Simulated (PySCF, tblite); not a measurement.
**CH₁₁NO₂SSi₂, an adsorbate on a surface model (Si site with back bonds C[SiH3], O, O): infrared bands, interaction energy, NMR shifts, core binding energies and electronic excitations**

What infrared bands, interaction energy, NMR shifts, core binding energies and electronic excitations should one expect for `O[Si](O)(S)C[SiH3]` with `N`?

Computed with tblite 0.8.0 and PySCF 2.14.0; each step states its level. No surroundings beyond the atoms listed, unless a continuum is named. Atoms count from 0, parts from 1.

## Step 1: Starting point

18 atoms, charge 0, multiplicity 1; geometry: rigid parts in contact. Parts: 1 = atoms 0–13, `O[Si](O)(S)C[SiH3]`, charge 0; 2 = atoms 14–17, `N`, charge 0.

## Step 2: Search for minima with GFN2-xTB

The job: settings as JSON, then the geometry in Å.

```
{"job": {"kind": "dock", "xc": "GFN2-xTB", "basis": "xTB"}, "charge": 0, "multiplicity": 1, "parts": [{"atoms": "0-13", "charge": 0, "multiplicity": 1}, {"atoms": "14-17", "charge": 0, "multiplicity": 1}]}
Si     0.782911     0.671577    -0.046524
C     -0.108576    -0.903711     0.483410
Si    -1.916294    -0.958397    -0.102664
O      0.133173     2.049535     0.518402
O      0.703649     0.726312    -1.660846
S      2.852793     0.685043     0.617364
H      0.416522    -1.771601     0.088643
H     -0.072259    -0.995336     1.568713
H     -1.973060    -0.940970    -1.562157
H     -2.514271    -2.199040     0.404250
H     -2.645196     0.186064     0.447913
H      0.231072     2.295876     1.433582
H      0.887238     1.539763    -2.125858
H      3.222298    -0.385115    -0.064228
N      3.520815     3.747330     2.069223
H      3.671329     2.778512     1.815953
H      3.129666     3.763098     3.003164
H      2.825152     4.125246     1.437740
```

Method: GFN2-xTB search for minima from random contacts, gas phase.

Command:

```console
OMP_NUM_THREADS=1 python cluster_run.py task.json out
```

This one command runs all jobs of the session in turn.

What it wrote:

```text
step      E/eV     max force
  0    -696.53140    0.096
  1    -696.53179    0.071
  2    -696.53234    0.069
  3    -696.53289    0.087
  4    -696.53378    0.084
  5    -696.53443    0.080
  6    -696.53505    0.081
  7    -696.53583    0.106
  8    -696.53687    0.116
  9    -696.53790    0.101
 10    -696.53871    0.060
 11    -696.53936    0.069
 12    -696.54007    0.083
 13    -696.54089    0.096
 14    -696.54156    0.072
 15    -696.54197    0.057
 16    -696.54230    0.049
 17    -696.54272    0.059
 18    -696.54324    0.074
 19    -696.54376    0.059
 20    -696.54417    0.056
 21    -696.54446    0.046
 22    -696.54467    0.045
 23    -696.54486    0.037
 24    -696.54505    0.047
 25    -696.54527    0.052
 26    -696.54552    0.048
 27    -696.54574    0.035
 28    -696.54589    0.025
 29    -696.54600    0.041
 30    -696.54613    0.044
 31    -696.54629    0.034
 32    -696.54649    0.048
 33    -696.54675    0.053
 34    -696.54706    0.058
 35    -696.54743    0.062
 36    -696.54776    0.043
 37    -696.54804    0.038
 38    -696.54823    0.053
 39    -696.54854    0.063
 40    -696.54874    0.042
 41    -696.54891    0.032
 42    -696.54905    0.037
 43    -696.54928    0.053
 44    -696.54968    0.061
 45    -696.55011    0.044
 46    -696.55048    0.058
 47    -696.55073    0.068
 48    -696.55106    0.085
 49    -696.55145    0.055
 50    -696.55219    0.051
 51    -696.55249    0.043
 52    -696.55281    0.063
 53    -696.55309    0.040
 54    -696.55344    0.045
 55    -696.55406    0.076
 56    -696.55445    0.043
 57    -696.55476    0.048
 58    -696.55546    0.070
 59    -696.55614    0.069
 60    -696.55700    0.099
 61    -696.55773    0.054
 62    -696.55801    0.195
 63    -696.55881    0.052
 64    -696.55928    0.054
 65    -696.55998    0.099
 66    -696.56043    0.108
 67    -696.56148    0.084
 68    -696.56241    0.057
 69    -696.56300    0.159
 70    -696.56326    0.193
 71    -696.56416    0.094
 72    -696.56499    0.083
 73    -696.56650    0.133
 74    -696.56792    0.140
 75    -696.56938    0.143
 76    -696.57067    0.072
 77    -696.57124    0.228
 78    -696.57260    0.054
 79    -696.57315    0.044
 80    -696.57387    0.068
 81    -696.57430    0.068
 82    -696.57516    0.068
 83    -696.57566    0.061
 84    -696.57613    0.073
 85    -696.57660    0.053
 86    -696.57712    0.059
 87    -696.57758    0.040
 88    -696.57785    0.058
 89    -696.57804    0.031
 90    -696.57821    0.031
 91    -696.57855    0.036
 92    -696.57880    0.048
 93    -696.57928    0.054
 94    -696.57980    0.050
 95    -696.58029    0.038
 96    -696.58059    0.032
 97    -696.58079    0.034
 98    -696.58100    0.045
 99    -696.58133    0.052
100    -696.58183    0.089
101    -696.58257    0.077
102    -696.58358    0.154
103    -696.58503    0.099
104    -696.58649    0.156
105    -696.58808    0.087
106    -696.58905    0.119
107    -696.59074    0.102
108    -696.59220    0.091
109    -696.59286    0.062
110    -696.59352    0.094
111    -696.59406    0.060
112    -696.59455    0.145
113    -696.59533    0.061
114    -696.59588    0.059
115    -696.59633    0.062
116    -696.59672    0.056
117    -696.59721    0.053
118    -696.59776    0.063
119    -696.59836    0.101
120    -696.59928    0.096
121    -696.60076    0.109
122    -696.60196    0.091
123    -696.60277    0.149
124    -696.60339    0.079
125    -696.60400    0.075
126    -696.60449    0.084
127    -696.60478    0.070
128    -696.60533    0.059
129    -696.60625    0.076
130    -696.60792    0.105
131    -696.60938    0.137
132    -696.60777    0.355
133    -696.61197    0.138
134    -696.61301    0.065
135    -696.61434    0.107
136    -696.61627    0.193
137    -696.61732    0.122
138    -696.61887    0.080
139    -696.62099    0.159
140    -696.62186    0.205
141    -696.62312    0.117
142    -696.62515    0.209
143    -696.62630    0.108
144    -696.62735    0.148
145    -696.62830    0.084
146    -696.62943    0.085
147    -696.63072    0.110
148    -696.63229    0.122
149    -696.63480    0.143
150    -696.63769    0.260
151    -696.63623    0.378
152    -696.64173    0.509
153    -696.64167    0.653
154    -696.64759    0.177
155    -696.65237    0.361
156    -696.65816    0.329
157    -696.67113    0.500
158    -696.66569    0.566
159    -696.67887    0.248
160    -696.68278    0.413
161    -696.69018    0.468
162    -696.70342    0.363
163    -696.70634    0.320
164    -696.71158    0.461
165    -696.71576    0.463
166    -696.72269    0.207
167    -696.73174    0.307
168    -696.73787    0.757
169    -696.74661    0.330
170    -696.75157    0.262
171    -696.76019    0.309
172    -696.76462    0.223
173    -696.77240    0.196
174    -696.78046    0.256
175    -696.78642    0.273
176    -696.79111    0.310
177    -696.79588    0.212
178    -696.79955    0.162
179    -696.80262    0.121
180    -696.80619    0.143
181    -696.80864    0.140
182    -696.81050    0.101
183    -696.81199    0.118
184    -696.81374    0.116
185    -696.81553    0.100
186    -696.81707    0.092
187    -696.81814    0.077
188    -696.81936    0.076
189    -696.82043    0.081
190    -696.82127    0.058
191    -696.82181    0.074
192    -696.82225    0.060
193    -696.82272    0.059
194    -696.82328    0.050
195    -696.82379    0.048
196    -696.82422    0.043
197    -696.82463    0.054
198    -696.82515    0.062
199    -696.82580    0.073
200    -696.82646    0.061
201    -696.82646    0.061
202    -696.83604    0.103
203    -696.84225    0.265
204    -696.84745    0.261
205    -696.84868    0.321
206    -696.85247    0.274
207    -696.85297    0.262
208    -696.85324    0.375
209    -696.85501    0.242
210    -696.85606    0.308
211    -696.85148    0.556
212    -696.85903    0.252
213    -696.85873    0.412
214    -696.86278    0.113
215    -696.85764    0.450
216    -696.86475    0.081
217    -696.86497    0.206
218    -696.86605    0.092
219    -696.86605    0.124
220    -696.86728    0.070
221    -696.86745    0.059
222    -696.86788    0.120
223    -696.86824    0.061
224    -696.86849    0.074
225    -696.86871    0.052
226    -696.86909    0.080
227    -696.86951    0.080
228    -696.86993    0.076
229    -696.87011    0.060
230    -696.87023    0.091
231    -696.86946    0.149
232    -696.87043    0.052
233    -696.87037    0.062
234    -696.87062    0.026
235    -696.87068    0.024
236    -696.87078    0.028
237    -696.87085    0.043
238    -696.87093    0.030
239    -696.87097    0.026
240    -696.87099    0.014

distinct minima (kcal/mol above the lowest): 0.00 1.04 7.31 7.51
binding energy -9.360 kcal/mol
```

Step by step:

| step | energy from step 0 (eV) | largest force (eV/Å) |
| --- | --- | --- |
| 0 | 0.0000 | 0.0959 |
| 10 | -0.0073 | 0.0600 |
| 20 | -0.0128 | 0.0562 |
| 30 | -0.0147 | 0.0438 |
| 40 | -0.0173 | 0.0425 |
| 50 | -0.0208 | 0.0507 |
| 60 | -0.0256 | 0.0993 |
| 70 | -0.0319 | 0.1930 |
| 80 | -0.0425 | 0.0677 |
| 90 | -0.0468 | 0.0301 |
| 100 | -0.0504 | 0.0888 |
| 110 | -0.0621 | 0.0943 |
| 120 | -0.0679 | 0.0960 |
| 130 | -0.0765 | 0.1057 |
| 140 | -0.0905 | 0.2051 |
| 150 | -0.1063 | 0.2600 |
| 160 | -0.1514 | 0.4132 |
| 170 | -0.2202 | 0.2621 |
| 180 | -0.2748 | 0.1435 |
| 190 | -0.2899 | 0.0582 |
| 200 | -0.2951 | 0.0608 |
| 210 | -0.3247 | 0.3077 |
| 220 | -0.3359 | 0.0695 |
| 230 | -0.3388 | 0.0910 |
| 240 | -0.3396 | 0.0143 |

Distances of close pairs at the start and the end, largest changes first:

| bond | before (Å) | after (Å) | change (Å) |
| --- | --- | --- | --- |
| O3–H11 | 0.953 | 0.991 | +0.038 |
| Si0–O3 | 1.625 | 1.606 | -0.019 |
| Si0–S5 | 2.174 | 2.189 | +0.015 |
| Si0–O4 | 1.617 | 1.623 | +0.006 |
| C1–Si2 | 1.901 | 1.897 | -0.004 |
| Si0–C1 | 1.886 | 1.889 | +0.003 |
| Si2–H9 | 1.468 | 1.469 | +0.002 |
| S5–H13 | 1.321 | 1.320 | -0.001 |

Contacts between the parts in the structure taken on (a selection, picked against the atoms' radii; other short pairs can be missing):

| atoms | distance (Å) | kind (by distance and angle) | angle (°) |
| --- | --- | --- | --- |
| H11···N14 | 1.69 | hydrogen bond | 169 |

Minima and a leading contact of each: 0.00 kcal/mol, H11···N14 1.69 Å (hydrogen bond); 1.04 kcal/mol, H12···N14 1.69 Å (hydrogen bond); 7.31 kcal/mol, S5···H15 2.83 Å (inside the van der Waals sum); 7.51 kcal/mol, S5···H15 3.09 Å (at van der Waals distance).

## Step 3: Infrared spectrum: GFN2-xTB

The job: settings as JSON, then the geometry in Å.

```
{"job": {"kind": "ir", "xc": "GFN2-xTB", "basis": "xTB"}, "charge": 0, "multiplicity": 1, "parts": [{"atoms": "0-13", "charge": 0, "multiplicity": 1}, {"atoms": "14-17", "charge": 0, "multiplicity": 1}]}
Si     1.090163     0.500547    -0.319377
C     -0.014663    -0.638315     0.705211
Si    -1.858710    -0.256934     0.476293
O      0.854333     2.077621    -0.125940
O      0.834421     0.083926    -1.866738
S      3.188512     0.150840     0.194712
H      0.171006    -1.674362     0.426278
H      0.248189    -0.552013     1.759223
H     -2.252688    -0.457997    -0.916906
H     -2.621653    -1.172733     1.335483
H     -2.138957     1.121063     0.884181
H      1.307987     2.572853     0.602646
H      1.079591     0.687496    -2.564222
H      3.218619    -1.118244    -0.168604
N      2.317568     3.207888     1.803330
H      1.947604     3.245361     2.744349
H      3.065691     2.524293     1.780956
H      2.708557     4.112869     1.574997
```

Level: GFN2-xTB harmonic vibrations, gas phase.

What it wrote:

```text
mode    cm-1     km/mol
  1      23.4      2.28
  2      42.0      4.71
  3      75.6     10.92
  4      88.7      2.14
  5      95.8      0.66
  6     105.5      2.09
  7     128.2     18.58
  8     154.6      6.84
  9     177.6      7.30
 10     202.7     23.89
 11     218.1     27.40
 12     245.9     35.23
 13     250.3     62.27
 14     280.1     40.55
 15     292.8    103.13
 16     356.0     14.88
 17     459.8    100.52
 18     488.7     18.70
 19     536.2     59.21
 20     674.2     26.54
 21     696.3     60.05
 22     702.3     42.90
 23     766.0    125.27
 24     780.3    133.65
 25     785.8     91.50
 26     796.3    430.20
 27     802.0    100.38
 28     813.5    452.96
 29     905.3    166.38
 30     986.1    290.01
 31    1027.3    104.08
 32    1054.8    212.82
 33    1147.9    151.51
 34    1162.9    189.73
 35    1452.1      0.81
 36    1556.7     26.19
 37    1561.9     30.44
 38    2212.9    388.61
 39    2257.1    302.16
 40    2278.3    281.35
 41    2504.1    104.33
 42    2858.7   1648.31
 43    2982.8     35.99
 44    2997.3     13.36
 45    3428.6      0.82
 46    3473.9      1.16
 47    3488.0      0.17
 48    3654.0     25.06
```

The strongest bands and the atoms that carry them:

| cm⁻¹ | km/mol | atoms |
| --- | --- | --- |
| 796 | 430.2 | H9 31 %, H10 28 %, Si2 15 % |
| 814 | 453.0 | H12 28 %, O4 18 %, C1 16 % |
| 986 | 290.0 | O3 42 %, Si0 33 %, H7 12 % |
| 2213 | 388.6 | H9 96 % |
| 2257 | 302.2 | H10 96 % |
| 2859 | 1648.3 | H11 93 % |

Strongest bands of the parts alone (cm⁻¹, km/mol): part 1: 818 (456), 2230 (372), 2257 (293); part 2: 1160 (211), 1593 (28), 1594 (28).

On forming the cluster at 298.15 K and 1 atm (harmonic, kcal/mol): zero-point energy +1.31, all enthalpy terms beyond the electronic energy +1.04, −TΔS +9.10.

## Step 4: Counterpoise and decomposition: PBE0-D3(BJ)/def2-SVPD

Settings changed since step 3:

```diff
@@ -1,2 +1,2 @@
-{"job": {"kind": "ir", "xc": "GFN2-xTB", "basis": "xTB"}, "charge": 0, "multiplicity": 1, "parts": [{"atoms": "0-13", "charge": 0, "multiplicity": 1}, {"atoms": "14-17", "charge": 0, "multiplicity": 1}]}
+{"job": {"kind": "inter", "xc": "PBE0", "basis": "def2-SVPD", "disp": "d3bj", "pairs": false}, "charge": 0, "multiplicity": 1, "parts": [{"atoms": "0-13", "charge": 0, "multiplicity": 1}, {"atoms": "14-17", "charge": 0, "multiplicity": 1}]}
 Si     1.090163     0.500547    -0.319377
```

With the program's defaults for keys left out, this is: PBE0-D3(BJ)/def2-SVPD interaction energy, counterpoise and uncorrected, gas phase.

What it wrote:

```text
part 1, own basis, geometry of the cluster
coarse grid: 13096 points
cycle   1  E = -1169.3528388431  dE =  5.056e-01  |g| = 9.160e-01  |ddm| = 4.826e+00
cycle   2  E = -1169.1580626953  dE =  1.948e-01  |g| = 1.361e+00  |ddm| = 2.904e+00
cycle   3  E = -1169.5140216364  dE = -3.560e-01  |g| = 1.139e-01  |ddm| = 1.771e+00
cycle   4  E = -1169.5169507152  dE = -2.929e-03  |g| = 3.844e-02  |ddm| = 2.170e-01
cycle   5  E = -1169.5173440201  dE = -3.933e-04  |g| = 7.669e-03  |ddm| = 5.959e-02
cycle   6  E = -1169.5173589441  dE = -1.492e-05  |g| = 2.535e-03  |ddm| = 1.523e-02
cycle   7  E = -1169.5173606705  dE = -1.726e-06  |g| = 5.098e-04  |ddm| = 4.549e-03
final grid: 112200 points
cycle   8  E = -1169.6597882575  dE = -2.203e-05  |g| = 7.994e-03  |ddm| = 6.966e-02
cycle   9  E = -1169.6597745963  dE =  1.366e-05  |g| = 1.136e-02  |ddm| = 2.377e-02
cycle  10  E = -1169.6598020710  dE = -2.747e-05  |g| = 7.216e-04  |ddm| = 1.359e-02
cycle  11  E = -1169.6598021986  dE = -1.275e-07  |g| = 1.632e-04  |ddm| = 1.385e-03
cycle  12  E = -1169.6598022047  dE = -6.167e-09  |g| = 6.700e-05  |ddm| = 3.127e-04
cycle  13  E = -1169.6598022059  dE = -1.191e-09  |g| = 1.021e-05  |ddm| = 1.007e-04
cycle  14  E = -1169.6598022059  dE = -2.819e-11  |g| = 4.355e-06  |ddm| = 2.164e-05
converged SCF energy = -1169.6598022059

part 2, own basis, geometry of the cluster
coarse grid: 2928 points
cycle   1  E = -56.4238288518  dE = -9.740e-02  |g| = 3.464e-01  |ddm| = 1.803e+00
cycle   2  E = -56.4025989930  dE =  2.123e-02  |g| = 4.685e-01  |ddm| = 1.074e+00
cycle   3  E = -56.4514601675  dE = -4.886e-02  |g| = 1.496e-02  |ddm| = 5.238e-01
cycle   4  E = -56.4515085698  dE = -4.840e-05  |g| = 2.202e-03  |ddm| = 1.331e-02
cycle   5  E = -56.4515095717  dE = -1.002e-06  |g| = 3.108e-04  |ddm| = 4.743e-03
final grid: 27112 points
cycle   6  E = -56.4533870051  dE = -3.778e-06  |g| = 5.267e-03  |ddm| = 1.275e-02
cycle   7  E = -56.4533821181  dE =  4.887e-06  |g| = 7.148e-03  |ddm| = 1.250e-02
cycle   8  E = -56.4533930528  dE = -1.093e-05  |g| = 7.293e-05  |ddm| = 7.494e-03
cycle   9  E = -56.4533930541  dE = -1.344e-09  |g| = 2.071e-05  |ddm| = 9.209e-05
cycle  10  E = -56.4533930543  dE = -1.169e-10  |g| = 1.185e-06  |ddm| = 2.970e-05
converged SCF energy = -56.4533930543

part 1, own basis, relaxed alone
coarse grid: 13096 points
cycle   1  E = -1169.3541588336  dE =  5.242e-01  |g| = 9.212e-01  |ddm| = 4.822e+00
cycle   2  E = -1169.1556411825  dE =  1.985e-01  |g| = 1.370e+00  |ddm| = 2.930e+00
cycle   3  E = -1169.5167788397  dE = -3.611e-01  |g| = 1.127e-01  |ddm| = 1.774e+00
cycle   4  E = -1169.5196140571  dE = -2.835e-03  |g| = 3.912e-02  |ddm| = 2.153e-01
cycle   5  E = -1169.5200189133  dE = -4.049e-04  |g| = 7.831e-03  |ddm| = 6.007e-02
cycle   6  E = -1169.5200344588  dE = -1.555e-05  |g| = 2.567e-03  |ddm| = 1.556e-02
cycle   7  E = -1169.5200362100  dE = -1.751e-06  |g| = 5.601e-04  |ddm| = 4.597e-03
final grid: 112200 points
cycle   8  E = -1169.6624700334  dE = -2.215e-05  |g| = 7.888e-03  |ddm| = 7.552e-02
cycle   9  E = -1169.6624567075  dE =  1.333e-05  |g| = 1.122e-02  |ddm| = 2.342e-02
cycle  10  E = -1169.6624835256  dE = -2.682e-05  |g| = 6.776e-04  |ddm| = 1.336e-02
cycle  11  E = -1169.6624836377  dE = -1.122e-07  |g| = 1.603e-04  |ddm| = 1.339e-03
cycle  12  E = -1169.6624836437  dE = -5.938e-09  |g| = 6.615e-05  |ddm| = 2.972e-04
cycle  13  E = -1169.6624836449  dE = -1.184e-09  |g| = 8.237e-06  |ddm| = 9.901e-05
cycle  14  E = -1169.6624836449  dE = -1.660e-11  |g| = 2.926e-06  |ddm| = 1.978e-05
converged SCF energy = -1169.6624836449

part 2, own basis, relaxed alone
coarse grid: 2928 points
cycle   1  E = -56.4239799420  dE = -9.692e-02  |g| = 3.461e-01  |ddm| = 1.799e+00
cycle   2  E = -56.4027703782  dE =  2.121e-02  |g| = 4.682e-01  |ddm| = 1.076e+00
cycle   3  E = -56.4515892217  dE = -4.882e-02  |g| = 1.513e-02  |ddm| = 5.254e-01
cycle   4  E = -56.4516386905  dE = -4.947e-05  |g| = 2.178e-03  |ddm| = 1.325e-02
cycle   5  E = -56.4516396700  dE = -9.795e-07  |g| = 3.057e-04  |ddm| = 4.677e-03
final grid: 27112 points
cycle   6  E = -56.4534452397  dE = -3.867e-06  |g| = 5.363e-03  |ddm| = 1.694e-02
cycle   7  E = -56.4534401554  dE =  5.084e-06  |g| = 7.278e-03  |ddm| = 1.273e-02
cycle   8  E = -56.4534514976  dE = -1.134e-05  |g| = 7.342e-05  |ddm| = 7.652e-03
cycle   9  E = -56.4534514989  dE = -1.310e-09  |g| = 1.983e-05  |ddm| = 1.035e-04
cycle  10  E = -56.4534514991  dE = -1.087e-10  |g| = 1.318e-06  |ddm| = 2.570e-05
converged SCF energy = -56.4534514991

cluster
final grid: 139312 points
cycle   1  E = -1226.1329036785  dE = -2.262e-02  |g| = 4.780e-02  |ddm| = 2.249e+00
cycle   2  E = -1226.1331924421  dE = -2.888e-04  |g| = 4.377e-02  |ddm| = 2.284e-01
cycle   3  E = -1226.1335093579  dE = -3.169e-04  |g| = 1.578e-02  |ddm| = 5.513e-02
cycle   4  E = -1226.1335569246  dE = -4.757e-05  |g| = 2.388e-03  |ddm| = 1.625e-02
cycle   5  E = -1226.1335579677  dE = -1.043e-06  |g| = 1.416e-03  |ddm| = 5.261e-03
cycle   6  E = -1226.1335584202  dE = -4.525e-07  |g| = 1.680e-04  |ddm| = 1.592e-03
cycle   7  E = -1226.1335584256  dE = -5.391e-09  |g| = 6.026e-05  |ddm| = 3.083e-04
cycle   8  E = -1226.1335584263  dE = -7.649e-10  |g| = 1.964e-05  |ddm| = 1.026e-04
converged SCF energy = -1226.1335584263

part 1 in the basis of the cluster
final grid: 139312 points
cycle   1  E = -1169.6606583065  dE = -8.530e-04  |g| = 1.446e-03  |ddm| = 9.894e-01
cycle   2  E = -1169.6606591306  dE = -8.241e-07  |g| = 4.831e-04  |ddm| = 3.147e-02
cycle   3  E = -1169.6606591666  dE = -3.599e-08  |g| = 3.639e-04  |ddm| = 2.274e-03
cycle   4  E = -1169.6606592052  dE = -3.856e-08  |g| = 8.610e-05  |ddm| = 7.252e-04
cycle   5  E = -1169.6606592068  dE = -1.594e-09  |g| = 1.185e-05  |ddm| = 1.061e-04
cycle   6  E = -1169.6606592068  dE = -3.138e-11  |g| = 5.013e-06  |ddm| = 2.562e-05
converged SCF energy = -1169.6606592068

part 2 in the basis of the cluster
final grid: 139312 points
cycle   1  E = -56.4549532982  dE = -1.550e-03  |g| = 4.341e-03  |ddm| = 1.983e+00
cycle   2  E = -56.4549629685  dE = -9.670e-06  |g| = 2.801e-03  |ddm| = 1.865e-01
cycle   3  E = -56.4549642979  dE = -1.329e-06  |g| = 1.512e-03  |ddm| = 1.238e-02
cycle   4  E = -56.4549648010  dE = -5.031e-07  |g| = 1.590e-05  |ddm| = 7.105e-03
cycle   5  E = -56.4549648012  dE = -2.197e-10  |g| = 5.208e-06  |ddm| = 1.514e-04
converged SCF energy = -56.4549648012

Interaction energy (kcal/mol)
  counterpoise      -12.780
  uncorrected       -14.295
  dispersion part    -1.526
  deformation         1.726
  binding           -11.054

Decomposition of the uncorrected value (kcal/mol)
  electrostatic     -22.408
  Pauli              24.244
  orbital           -14.606
  dispersion         -1.526

Charge of each part in the cluster: -0.052 0.052
```

It took 81 s on 1 thread of Arm Neoverse V2, shared host; peak memory 0.73 GiB.

Contacts at this geometry (a selection, picked against the atoms' radii; other short pairs can be missing):

| atoms | distance (Å) | kind (by distance and angle) | angle (°) |
| --- | --- | --- | --- |
| H11···N14 | 1.69 | hydrogen bond | 169 |

The decomposition goes in steps from the parts' own densities: electrostatics between them unchanged, then the rise on making their orbitals orthogonal (called Pauli here; it holds the exchange-correlation between the parts too, so it can be small or negative at long range), then orbital relaxation, then the dispersion term. Charges of the parts share the cluster's density out in proportion to the parts' own densities.

The SCF energies in the log hold no dispersion term; the tabulated energies do.

The parts:

| part | SMILES | deformation (kcal/mol) | HOMO alone (eV) | charge in the cluster (e) |
| --- | --- | --- | --- | --- |
| 1 | O[Si](O)(S)C[SiH3] | 1.69 | -7.36 | -0.052 |
| 2 | N | 0.04 | -7.62 | 0.052 |

(Part 1 of 4 ends here.)
